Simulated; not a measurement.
# MgO: the cost of one run

Computed with an electronic-structure code (DFT PBE, scalar-relativistic, plane waves, PAW, unless a step's input says otherwise).

## Step 1: The system as given

Symmetry: Fm-3m, No. 225, cubic system. The conventional cell has a = 4.768 Å, b = 4.768 Å, c = 4.768 Å, α = 90.00°, β = 90.00°, γ = 90.00°. Cd (site symmetry m-3m) has 6 O at 2.38 Å as nearest neighbours. Around O (site symmetry m-3m) lie 6 Cd at 2.38 Å.

Coordinates:

```xyz
2
Lattice="0.0000 2.3839 2.3839 2.3839 0.0000 2.3839 2.3839 2.3839 0.0000" Properties=species:S:1:pos:R:3 pbc="T T T"
Cd    0.0000    0.0000    0.0000
O     2.3839    2.3839    2.3839
```

It goes back to an entry of the Materials Project.

This cell was relaxed beforehand with the same method: volume 13.55 Å³/atom, gap on the mesh none (metal).

(A quick probe on a coarse mesh, which set the mesh and smearing, is not shown.)

## Step 3: Rough relaxation on the coarse mesh (MgO, the other end member)

Input file input.yaml:

```yaml
crystal:
  lattice:
    - [0.0, 2.36185052, 2.36185052]
    - [2.36185052, 0.0, 2.36185052]
    - [2.36185052, 2.36185052, 0.0]
  atoms:
    - { symbol: Mg, position: [0.0, 0.0, 0.0] }
    - { symbol: O, position: [0.5, 0.5, 0.5] }
basis:
  ecutwfc: 420
kpoints:
  mp_grid: { grid: [8, 8, 8] }
hamiltonian:
  xc: pbe
scf:
  occupations: { method: gaussian, width: 0.1 }
output:
  forces: true
  stress: true
  eigenvalues: true
relax:
  adjacent_minimum: "off"
  f_tol: 0.05
  max_steps: 60
  cell: { stress_tol: 0.5 }
```

Launch:

```sh
$ dft run input.yaml --threads 1 --pin off --max-ram 2560MiB --backend cpu --events-out ev --progress --plain --runs-dir out
```

**Question.** How long does this run take on 1 thread of Arm Neoverse V2, shared host, and how much memory does it need?

About 4.1 s, with a peak of 0.32 GiB.
